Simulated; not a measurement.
# Hf2TiN3: properties of a relaxed candidate, part 2 of 3

Aim: for this structure of Hf2TiN3, see whether it has a gap, which orbitals make up the states near it and how charge is shared, tighten the relaxation and compute its phonons.

DFT PBE, scalar-relativistic, plane waves, PAW.

### Step 4. Relaxing to 0.001 eV/Å, on the response runs' mesh and smearing

The input, input.yaml:

```yaml
crystal:
  lattice:
    - [-1.5794848, 1.5794848, 6.7239951]
    - [1.5794848, -1.5794848, 6.7239951]
    - [1.5794848, 1.5794848, -6.7239951]
  atoms:
    - { symbol: Hf, position: [0.659442, 0.659442, 0.0] }
    - { symbol: Hf, position: [0.340558, 0.340558, 0.0] }
    - { symbol: Ti, position: [0.0, 0.0, 0.0] }
    - { symbol: "N", position: [0.166867, 0.166867, 0.0] }
    - { symbol: "N", position: [0.833133, 0.833133, 0.0] }
    - { symbol: "N", position: [0.5, 0.5, 0.0] }
basis:
  ecutwfc: 420
kpoints:
  mp_grid: { grid: [16, 16, 16] }
hamiltonian:
  xc: pbe
scf:
  occupations: { method: fermi_dirac, width: 0.15 }
output:
  forces: true
  stress: true
  eigenvalues: true
relax:
  adjacent_minimum: "off"
  f_tol: 0.001
  max_steps: 60
  cell: { stress_tol: 0.01 }
```

The run is started by

```bash
> dft run input.yaml --threads 4 --pin off --max-ram 8192MiB --backend cpu --events-out ev --progress --plain --runs-dir out
```

Standard output:

```text
Warning: RAYON_NUM_THREADS=4 ignored (pool sized by the plan → 4); use --threads N
basis.fft_grid_basis auto: the FFT boxes are laid along the combinations [[1, 0, 1], [0, 1, 1], [0, 0, 1]] of the cell's own vectors, 3.159, 3.159 and 7.085 Å long. The dense box has 24×24×48 points. Along the cell's own vectors, as sized, it would have 48×48×48, 4.00 times as many. Of the 16 symmetry operations that the crystal satisfies within crystal.symmetry.tolerance (time reversal apart; of a slab, those that keep its plane) the dense box along the cell's own vectors carries 16, and the one as laid loses 12 of those. basis.fft_grid_basis: typed keeps the cell's own vectors: state it where this run's energies or levels are differenced outside the engine with another run's, or held beside a run that keeps those vectors.
band count auto-derived: 49 (N_el = 79.0; filled up to band 40; 48 by the electrons, moments and atoms)
Engine: dft, aarch64-unknown-linux-gnu
Pseudopotentials: kind: paw
Pseudopotential: Hf, paw, valence charge 26, recommended cutoff 420 eV (normal), Hf.paw
Pseudopotential: Ti, paw, valence charge 12, recommended cutoff 420 eV (normal), Ti.paw
Pseudopotential: N, paw, valence charge 5, recommended cutoff 420 eV (normal), N.paw
Functional definition: PBE
  parameter kappa = 0.804
  parameter beta = 0.06672455060314922
  exchange = pbe_x(kappa = kappa, mu = beta*pi^2/3)
  correlation = pbe_c(beta = beta)
Crystal: 6 atoms, lattice volume = 67.099 Å³
Basis set: ecut = 420 eV, 1299 PW (Γ), FFT grids on a1+a3, a2+a3, a3, exchange–correlation on 48×48×96 points (8 copies of the dense FFT grid, shifted against one another)
Bands: 49, of which v1, the nominal top of the filled ones, is band 40 counted from 1 (39 counted from 0)
Symmetry: 16 space group operations
Space group: I4/mmm (ITA 139), of the structure as read, at distance tolerance 4.1e-5 Å
k-points: 349 of 4096
Non-local potential: Hf, projectors of the file, l = 0: 3, l = 1: 2, l = 2: 2, l = 3: 3
Non-local potential: Ti, projectors of the file, l = 0: 3, l = 1: 2, l = 2: 3, l = 3: 1
Non-local potential: N, projectors of the file, l = 0: 2, l = 1: 2, l = 2: 1
PAW form: soft (Blöchl's): semilocal exchange-correlation on the pseudo side does not see the compensation charge
PAW one-centre angular grid: Hf, 590 points (default); XC on 64 Gauss nodes
PAW one-centre angular grid: Ti, 590 points (default); XC on 64 Gauss nodes
PAW one-centre angular grid: N, 110 points (default); XC on 64 Gauss nodes
Initial density: superposition of atomic densities (neutral atoms: chi_scale 0, normalization atom), corrected by the library's trained network
Initial wavefunctions: pseudopotential atomic-orbital guess
Functional: x = pbe(κ = 0.804, μ = 0.2195149727645171), c = pbe(β = 0.06672455060314922)
SCF iter   1: F=—  HF=-35104.499270 eV  |F-HF|=—  |Δ(HF+E_count)|=         —  Δρ=4.22e-3  dr2=1.37e-2  ethr=1.77e-3  ⟨swp⟩=4.7  Hψ=51955  notcnv=0
preconditioner: auto → Kerker (q_TF=auto, 2.804 Å⁻¹)  [metal: Δε(μ)=0.001 eV  Ē_g=17.957 eV  σ=0.150 eV  W_gap=0.00  n_scr=22 (ndim 8)  ℏωp=38.7 eV  f_vac=0.000  D(μ)=2.17/eV (n_scr^D=12)]
SCF iter   2: F=—  HF=-35104.496959 eV  |F-HF|=—  |Δ(HF+E_count)|=   2.31e-3  Δρ=2.03e-3  dr2=3.59e-3  ethr=1.73e-5  ⟨swp⟩=2.0  Hψ=24876  notcnv=0
SCF iter   3: F=—  HF=-35104.496249 eV  |F-HF|=—  |Δ(HF+E_count)|=   7.10e-4  Δρ=5.29e-4  dr2=2.83e-4  ethr=4.54e-6  ⟨swp⟩=2.0  Hψ=25132  notcnv=0
SCF iter   4: F=—  HF=-35104.496238 eV  |F-HF|=—  |Δ(HF+E_count)|=   1.13e-5  Δρ=2.22e-4  dr2=5.31e-5  ethr=3.58e-7  ⟨swp⟩=2.1  Hψ=29860  notcnv=0
SCF iter   5: F=—  HF=-35104.496176 eV  |F-HF|=—  |Δ(HF+E_count)|=   6.21e-5  Δρ=1.17e-4  dr2=8.94e-6  ethr=6.72e-8  ⟨swp⟩=2.0  Hψ=31007  notcnv=0
SCF iter   6: F=—  HF=-35104.496379 eV  |F-HF|=—  |Δ(HF+E_count)|=   2.03e-4  Δρ=2.81e-5  dr2=9.48e-7  ethr=1.13e-8  ⟨swp⟩=2.0  Hψ=29392  notcnv=0
SCF iter   7: F=—  HF=-35104.496379 eV  |F-HF|=—  |Δ(HF+E_count)|=   1.19e-7  Δρ=8.64e-6  dr2=1.42e-7  ethr=1.20e-9  ⟨swp⟩=2.0  Hψ=30812  notcnv=0
SCF iter   8: F=-35104.496379 eV  HF=-35104.496379 eV  |F-HF|=1.23e-8  |Δ(HF+E_count)|=   3.83e-8  Δρ=2.46e-6  dr2=1.35e-8  ethr=1.27e-10  ⟨swp⟩=5.1  Hψ=64143  notcnv=0
the search or the solves at the SCF's close seem to have found levels that the self-consistency loop had missed (the run counts 2). By its estimate they hold under 1e-12 electrons; where the run keeps them, the occupations were computed again with them
SCF 1 converged in 8 iterations: F = -35104.496379 eV  dr2 = 1.35e-8
relax step   1: F+E_penalty+E_count = -35104.49637880 eV  Δ(F+E_penalty+E_count) = +0.000e0 eV  max|allowed force component| = 3.020e-2 eV/Å  Δτ_max = 0.0000 Å  P = +0.257 GPa  Ω = 67.099 Å³  (8 SCF iters, dr2 threshold 1.00e-7 eV, accepted)
Crystal: 6 atoms, lattice volume = 67.182 Å³
Basis set: ecut = 420 eV, 1315 PW (Γ), FFT grids on a1+a3, a2+a3, a3, exchange–correlation on 48×48×96 points (8 copies of the dense FFT grid, shifted against one another)
Initial density: handed on by an earlier stage of this run
Initial wavefunctions: those handed on with the density
iter 1 solved again at ethr=4.57e-7 eV; its pass at ethr=3.10e-3 eV (dr2=3.61e-4 eV) is discarded
SCF iter   1: F=—  HF=-35104.496070 eV  |F-HF|=—  |Δ(HF+E_count)|=         —  Δρ=4.17e-4  dr2=3.44e-4  ethr=4.57e-7  ⟨swp⟩=2.2  Hψ=70571  notcnv=0
preconditioner: auto → Kerker (q_TF=auto, 2.803 Å⁻¹)  [metal: Δε(μ)=0.003 eV  Ē_g=17.969 eV  σ=0.150 eV  W_gap=0.00  n_scr=22 (ndim 8)  ℏωp=38.7 eV  f_vac=0.000  D(μ)=2.17/eV (n_scr^D=12)]
SCF iter   2: F=—  HF=-35104.496051 eV  |F-HF|=—  |Δ(HF+E_count)|=   1.94e-5  Δρ=2.21e-4  dr2=1.49e-4  ethr=4.35e-7  ⟨swp⟩=1.0  Hψ=17101  notcnv=0
SCF iter   3: F=—  HF=-35104.496225 eV  |F-HF|=—  |Δ(HF+E_count)|=   1.74e-4  Δρ=5.47e-5  dr2=1.25e-5  ethr=1.88e-7  ⟨swp⟩=2.0  Hψ=18906  notcnv=0
SCF iter   4: F=—  HF=-35104.496224 eV  |F-HF|=—  |Δ(HF+E_count)|=   1.27e-6  Δρ=2.91e-5  dr2=7.06e-7  ethr=1.59e-8  ⟨swp⟩=2.0  Hψ=25844  notcnv=0
iter 5 did not close the SCF: its close was put off for the readings that it lacked (scf_convergence_deferred on its scf_iter line)
SCF iter   5: F=-35104.496223 eV  HF=-35104.496223 eV  |F-HF|=1.43e-7  |Δ(HF+E_count)|=   9.41e-7  Δρ=1.68e-5  dr2=2.16e-7  ethr=8.93e-10  ⟨swp⟩=2.5  Hψ=31536  notcnv=0
SCF iter   6: F=-35104.496223 eV  HF=-35104.496223 eV  |F-HF|=7.42e-9  |Δ(HF+E_count)|=   4.35e-8  Δρ=3.91e-6  dr2=1.44e-8  ethr=2.74e-10  ⟨swp⟩=2.6  Hψ=66788  notcnv=0
SCF 2 converged in 6 iterations: F = -35104.496223 eV  dr2 = 1.44e-8
relax step   2: F+E_penalty+E_count = -35104.49622294 eV  Δ(F+E_penalty+E_count) = +1.559e-4 eV  max|allowed force component| = 3.821e-3 eV/Å  Δτ_max = 0.0013 Å  P = -0.099 GPa  Ω = 67.182 Å³  energy of the carried Pulay correction = -2.569e-4 eV  (6 SCF iters, dr2 threshold 3.25e-7 eV, accepted)
Crystal: 6 atoms, lattice volume = 67.159 Å³
iter 1 solved again at ethr=3.87e-8 eV; its pass at ethr=3.10e-3 eV (dr2=3.06e-5 eV) is discarded
SCF iter   1: F=—  HF=-35104.496112 eV  |F-HF|=—  |Δ(HF+E_count)|=         —  Δρ=1.21e-4  dr2=3.04e-5  ethr=3.87e-8  ⟨swp⟩=2.4  Hψ=70048  notcnv=0
preconditioner: auto → Kerker (q_TF=auto, 2.803 Å⁻¹)  [metal: Δε(μ)=0.004 eV  Ē_g=17.969 eV  σ=0.150 eV  W_gap=0.01  n_scr=22 (ndim 8)  ℏωp=38.7 eV  f_vac=0.000  D(μ)=2.17/eV (n_scr^D=12)]
SCF iter   2: F=—  HF=-35104.496308 eV  |F-HF|=—  |Δ(HF+E_count)|=   1.97e-4  Δρ=6.86e-5  dr2=1.31e-5  ethr=3.85e-8  ⟨swp⟩=1.0  Hψ=17104  notcnv=0
SCF iter   3: F=—  HF=-35104.496307 eV  |F-HF|=—  |Δ(HF+E_count)|=   1.35e-6  Δρ=1.46e-5  dr2=5.11e-7  ethr=1.65e-8  ⟨swp⟩=1.1  Hψ=17215  notcnv=0
SCF iter   4: F=—  HF=-35104.496307 eV  |F-HF|=—  |Δ(HF+E_count)|=   6.15e-8  Δρ=6.32e-6  dr2=5.83e-8  ethr=6.47e-10  ⟨swp⟩=2.3  Hψ=27613  notcnv=0
iter 5 did not close the SCF: its close was put off for the readings that it lacked (scf_convergence_deferred on its scf_iter line)
SCF iter   5: F=-35104.496307 eV  HF=-35104.496307 eV  |F-HF|=2.72e-8  |Δ(HF+E_count)|=   1.65e-8  Δρ=2.81e-6  dr2=1.29e-8  ethr=7.39e-11  ⟨swp⟩=2.0  Hψ=29070  notcnv=0
SCF iter   6: F=-35104.496307 eV  HF=-35104.496307 eV  |F-HF|=1.46e-9  |Δ(HF+E_count)|=   9.14e-9  Δρ=1.60e-6  dr2=2.39e-9  ethr=1.64e-11  ⟨swp⟩=3.0  Hψ=59855  notcnv=0
SCF 3 converged in 6 iterations: F = -35104.496307 eV  dr2 = 2.39e-9
relax step   3: F+E_penalty+E_count = -35104.49630679 eV  Δ(F+E_penalty+E_count) = -8.386e-5 eV  max|allowed force component| = 1.915e-3 eV/Å  Δτ_max = 0.0003 Å  P = -0.011 GPa  Ω = 67.159 Å³  energy of the carried Pulay correction = -1.839e-4 eV  (6 SCF iters, dr2 threshold 4.81e-8 eV, accepted)
[... 10 lines left out ...]
relax step   4: F+E_penalty+E_count = -35104.49632137 eV  Δ(F+E_penalty+E_count) = -1.457e-5 eV  max|allowed force component| = 2.894e-4 eV/Å  Δτ_max = 0.0002 Å  P = +0.003 GPa  Ω = 67.154 Å³  energy of the carried Pulay correction = -1.704e-4 eV  (6 SCF iters, dr2 threshold 2.69e-9 eV, accepted)
[... 10 lines left out ...]
relax step   5: F+E_penalty+E_count = -35104.49647682 eV  Δ(F+E_penalty+E_count) = -1.555e-4 eV  max|allowed force component| = 2.777e-4 eV/Å  Δτ_max = 0.0000 Å  P = +0.006 GPa  Ω = 67.154 Å³  stress off target by 1.12e-2 GPa  SCF on the basis re-selected at this cell (its energy is not comparable with the rows above)  (7 SCF iters)
[... 10 lines left out ...]
relax step   6: F+E_penalty+E_count = -35104.49647198 eV  Δ(F+E_penalty+E_count) = +4.849e-6 eV  max|allowed force component| = 3.577e-4 eV/Å  Δτ_max = 0.0001 Å  P = -0.000 GPa  Ω = 67.156 Å³  energy of the carried Pulay correction = -4.954e-6 eV  (6 SCF iters, dr2 threshold 3.14e-10 eV, accepted)
iter 1 solved again at ethr=3.43e-8 eV; its pass at ethr=3.10e-3 eV (dr2=2.71e-5 eV) is discarded
SCF iter   1: F=—  HF=-35104.496279 eV  |F-HF|=—  |Δ(HF+E_count)|=         —  Δρ=7.55e-6  dr2=1.57e-8  ethr=3.43e-8  ⟨swp⟩=3.2  Hψ=100704  notcnv=0
SCF iter   2: F=—  HF=-35104.496477 eV  |F-HF|=—  |Δ(HF+E_count)|=   1.99e-4  Δρ=3.27e-6  dr2=3.33e-9  ethr=1.98e-11  ⟨swp⟩=3.2  Hψ=44399  notcnv=0
SCF iter   3: F=—  HF=-35104.496477 eV  |F-HF|=—  |Δ(HF+E_count)|=  7.13e-10  Δρ=2.23e-6  dr2=1.46e-9  ethr=4.22e-12  ⟨swp⟩=1.0  Hψ=17104  notcnv=0
SCF iter   4: F=—  HF=-35104.496477 eV  |F-HF|=—  |Δ(HF+E_count)|=  4.66e-10  Δρ=1.44e-6  dr2=5.92e-10  ethr=1.84e-12  ⟨swp⟩=1.0  Hψ=17102  notcnv=0
SCF iter   5: F=—  HF=-35104.496477 eV  |F-HF|=—  |Δ(HF+E_count)|=  2.18e-10  Δρ=9.19e-7  dr2=2.40e-10  ethr=1.00e-12  ⟨swp⟩=1.0  Hψ=17101  notcnv=0
SCF iter   6: F=—  HF=-35104.496477 eV  |F-HF|=—  |Δ(HF+E_count)|=  1.38e-10  Δρ=3.68e-7  dr2=4.44e-11  ethr=1.00e-12  ⟨swp⟩=1.0  Hψ=17101  notcnv=0
SCF iter   7: F=—  HF=-35104.496477 eV  |F-HF|=—  |Δ(HF+E_count)|=  2.18e-11  Δρ=2.44e-7  dr2=1.92e-11  ethr=1.00e-12  ⟨swp⟩=1.0  Hψ=17101  notcnv=0
SCF iter   8: F=—  HF=-35104.496477 eV  |F-HF|=—  |Δ(HF+E_count)|=    0.00e0  Δρ=1.39e-7  dr2=5.64e-12  ethr=1.00e-12  ⟨swp⟩=1.0  Hψ=17101  notcnv=0
iter 9 did not close the SCF: its close was put off for the readings that it lacked (scf_convergence_deferred on its scf_iter line)
SCF iter   9: F=-35104.496477 eV  HF=-35104.496477 eV  |F-HF|=0.00e0  |Δ(HF+E_count)|=    0.00e0  Δρ=5.92e-8  dr2=9.47e-13  ethr=1.00e-12  ⟨swp⟩=1.0  Hψ=17101  notcnv=0
iter 10 did not close the SCF: its close was put off for the readings that it lacked (scf_convergence_deferred on its scf_iter line)
SCF iter  10: F=-35104.496477 eV  HF=-35104.496477 eV  |F-HF|=0.00e0  |Δ(HF+E_count)|=  7.28e-12  Δρ=2.04e-9  dr2=2.31e-15  ethr=1.00e-12  ⟨swp⟩=1.0  Hψ=17101  notcnv=0
iter 11 did not close the SCF: its close was put off for the readings that it lacked (scf_convergence_deferred on its scf_iter line)
SCF iter  11: F=-35104.496477 eV  HF=-35104.496477 eV  |F-HF|=1.46e-11  |Δ(HF+E_count)|=  7.28e-12  Δρ=6.03e-10  dr2=1.45e-16  ethr=1.00e-12  ⟨swp⟩=1.0  Hψ=17101  notcnv=0
iter 12 did not close the SCF: its close was put off for the readings that it lacked (scf_convergence_deferred on its scf_iter line)
SCF iter  12: F=-35104.496477 eV  HF=-35104.496477 eV  |F-HF|=0.00e0  |Δ(HF+E_count)|=  7.28e-12  Δρ=2.66e-10  dr2=6.24e-17  ethr=1.00e-12  ⟨swp⟩=1.0  Hψ=17101  notcnv=0
SCF iter  13: F=-35104.496477 eV  HF=-35104.496477 eV  |F-HF|=1.46e-11  |Δ(HF+E_count)|=  7.28e-12  Δρ=7.21e-11  dr2=3.25e-18  ethr=1.00e-12  ⟨swp⟩=2.2  Hψ=44898  notcnv=0
SCF 7 converged in 13 iterations: F = -35104.496477 eV  dr2 = 3.25e-18
relax step   7: F+E_penalty+E_count = -35104.49647708 eV  Δ(F+E_penalty+E_count) = -5.103e-6 eV  max|allowed force component| = 3.475e-4 eV/Å  Δτ_max = 0.0000 Å  P = -0.000 GPa  Ω = 67.156 Å³  stress off target by 2.55e-3 GPa  SCF on the basis re-selected at this cell (its energy is not comparable with the rows above)  (13 SCF iters)
basis re-selected at this cell: Δ(F+E_penalty+E_count) = -5.103e-6 eV, ΔP = +0.000 GPa vs the last step (what re-selecting the basis moved, of the pressure what is left beyond the Pulay correction that the steps carried, after the strain that the cell walked since its last selection, with what the two solves' SCF thresholds leave and, on support functions, any second-order correction that the steps lacked; it is no measure of the basis error at this ecutwfc). This SCF's stress stands 2.55e-3 GPa from its target on what of the cell is left free (relax.cell.stress_tol is 1.00e-2 GPa) and its largest allowed force component is 3.48e-4 eV/Å (relax.f_tol is 1.00e-3 eV/Å): within both
SCF converged after 13 iterations
Free energy (F): -35104.496477 eV
Harris-Foulkes:  -35104.496477 eV  (|F-HF|=1.46e-11)
Internal energy: -35104.334730 eV  (E = F + TS)
E sigma→0 (E₀):  -35104.415603 eV
Entropy (-TS):   -0.161747 eV (-26.958 meV/atom)
Fermi energy:    21.171020 eV
--- Per-component energies (eV) ---
  E_band       = 181.810895
  E_kinetic    = 1517.007283
  E_local      = -11174.394090  (includes V_loc(G=0)·N_el)
  E_nonlocal   = -2343.528351
  E_hartree    = 5227.225111
  E_xc         = -882.235197
  E_vxc        = -889.875194  (∫ρ·V_xc dr)
  E_paw        = -15284.529937  (= ΣΔE_a)
  E_vpaw       = 2618.150588  (= ΣTr[D̂ρ^β])
  E_aug_tail   = 0.000437  (compensation charges beyond the density's cutoff)
  E_ewald      = -12163.879986
  E_smearing   = -0.161747  (= −TS)
  E_closure    = 0.000000  (closes the sum)
  Σ components = -35104.496477   (vs F -35104.496477, Δ=0.00e0)
--- Forces (eV/Å), atoms counted from 1 ---
  atom   1  Hf     0.00000000     0.00000000     0.00034754
  atom   2  Hf     0.00000000    -0.00000000    -0.00034754
  atom   3  Ti     0.00000000     0.00000000     0.00000000
  atom   4  N      0.00000000     0.00000000     0.00024936
  atom   5  N     -0.00000000     0.00000000    -0.00024936
  atom   6  N     -0.00000000     0.00000000     0.00000000
  max |Σ_I F_I| component: 5.42e-20 eV/Å
--- Stress (GPa, compression-positive) ---
       -0.001798      -0.000000      -0.000000
       -0.000000      -0.001798      -0.000000
        0.000000       0.000000       0.002547
  P = ⅓ Tr σ = -0.0003 GPa (-0.003 kbar)
--- Band table (eV; the first three rows and the last of 349) ---
  k-point 0: bands = ["-41.4393", "-41.4127", "-36.5827", "-12.8514", "-12.8215", "-12.8215", "-10.4894", "-10.1069", "-10.0504", "-10.0504", "-9.9466", "-9.9466", "3.9798", "5.0266", "5.4874", "8.6332", "8.6332", "8.6378", "8.6560", "8.6560", "8.6592", "8.6871", "8.6929", "8.7011", "8.7011", "8.7165", "8.7197", "8.7216", "8.7216", "14.7602", "14.8030", "17.5830", "17.5830", "17.6589", "17.6589", "18.3016", "18.4348", "18.5243", "18.5662", "18.5662", "20.7682", "20.7682", "20.7932", "21.8962", "22.2609", "23.7614", "24.2081", "24.3069", "24.3069"]
  k-point 1: bands = ["-41.4370", "-41.4114", "-36.5814", "-12.8500", "-12.8304", "-12.8278", "-10.4802", "-10.1307", "-10.0688", "-10.0461", "-9.9730", "-9.9624", "4.0908", "5.1221", "5.5467", "8.6357", "8.6386", "8.6390", "8.6578", "8.6616", "8.6634", "8.6882", "8.6924", "8.6999", "8.7008", "8.7162", "8.7186", "8.7198", "8.7231", "14.7117", "14.7478", "17.1245", "17.1362", "17.2185", "17.2618", "17.8435", "18.3325", "18.3651", "19.0472", "19.0906", "20.6236", "21.0631", "21.1263", "22.1155", "22.4756", "24.0361", "24.2374", "24.2402", "24.7406"]
  k-point 2: bands = ["-41.4304", "-41.4077", "-36.5778", "-12.8543", "-12.8459", "-12.8457", "-10.4570", "-10.1827", "-10.1210", "-10.0470", "-10.0422", "-10.0069", "4.3866", "5.3672", "5.7015", "8.6424", "8.6439", "8.6559", "8.6629", "8.6683", "8.6768", "8.6902", "8.6915", "8.6965", "8.7061", "8.7133", "8.7149", "8.7173", "8.7306", "14.5553", "14.5804", "16.3747", "16.4380", "16.5636", "16.5699", "16.7390", "18.0093", "18.0425", "20.0784", "20.1107", "20.3493", "21.7071", "21.9113", "22.2848", "23.0123", "24.0775", "24.2043", "24.5255", "25.4993"]
  k-point 348: bands = ["-41.4390", "-41.4130", "-36.5827", "-12.8515", "-12.8216", "-12.8216", "-10.4379", "-10.1633", "-10.0477", "-10.0477", "-9.9492", "-9.9492", "4.4239", "4.7538", "5.2413", "8.6344", "8.6344", "8.6557", "8.6557", "8.6579", "8.6580", "8.6637", "8.6884", "8.6933", "8.6973", "8.6973", "8.7161", "8.7246", "8.7246", "15.2664", "15.8391", "16.2218", "17.6417", "17.6417", "17.7738", "17.7738", "17.7949", "18.0833", "18.0833", "19.5740", "20.0577", "21.7304", "21.7304", "21.9203", "23.0594", "23.6627", "23.6627", "24.0303", "24.3625"]
--- Relaxed structure (5 steps of the walk, 5 accepted, 2 SCFs on fresh bases) ---
  F+E_penalty+E_count = -35104.49647708 eV   max|allowed force component| = 3.475e-4 eV/Å   (the final SCF, on the basis selected at the relaxed cell)
  cell:  # Å, volume = 67.1561 Å³
    - [-1.5799697334982399, 1.5799697334982399, 6.725548239980221]
    - [1.5799697334982399, -1.5799697334982399, 6.725548239980221]
    - [1.5799697334982399, 1.5799697334982399, -6.725548239980221]
  atoms:
    - { symbol: Hf, position: [0.6595732468014471, 0.6595732468014471, 9.005523588524014e-35] }
    - { symbol: Hf, position: [0.3404267531985531, 0.3404267531985531, 4.839325719695565e-35] }
    - { symbol: Ti, position: [-6.382565031050931e-21, -6.3825650310509435e-21, 9.645174671295884e-36] }
    - { symbol: N, position: [0.16676959941356148, 0.16676959941356148, 3.638607369067211e-36] }
    - { symbol: N, position: [0.8332304005864386, 0.8332304005864386, 9.003722304143411e-35] }
    - { symbol: N, position: [0.5, 0.5, 7.33919146089418e-35] }
```

It took 2 min on 4 threads of Arm Neoverse V2, shared host; peak memory 1.1 GiB.

Step by step:

| step | E - E(step 1) (eV/cell) | largest force component (eV/Å) | pressure (GPa) | volume (Å³) |
| --- | --- | --- | --- | --- |
| 1 | 0.0000 | 0.0302 | 0.26 | 67.10 |
| 2 | 0.0002 | 0.0038 | -0.10 | 67.18 |
| 3 | 0.0001 | 0.0019 | -0.01 | 67.16 |
| 4 | 0.0001 | 0.0003 | 0.00 | 67.15 |
| 5 | -0.0001 | 0.0003 | 0.01 | 67.15 |
| 6 | -0.0001 | 0.0004 | 0.00 | 67.16 |
| 7 | -0.0001 | 0.0003 | 0.00 | 67.16 |

Step 1 is the start. Steps 5, 7 each repeat the geometry before them on a plane-wave basis chosen anew, so the energy can jump there without any move.

Lengths and angles in the start's conventional setting:

|  | before | after | change |
| --- | --- | --- | --- |
| a (Å) | 3.159 | 3.160 | 0.0 % |
| b (Å) | 3.159 | 3.160 | 0.0 % |
| c (Å) | 13.448 | 13.451 | 0.0 % |
| volume (Å³/atom) | 11.18 | 11.19 | +0.1 % |
| shortest distance (Å) | 2.144 | 2.146 | +0.1 % |
| space group (0.01 Å) | I4/mmm | I4/mmm | same |

Forces and stress were held to the start's 16 operations: a distortion of lower symmetry was not tested.

[end of part 2 of 3]
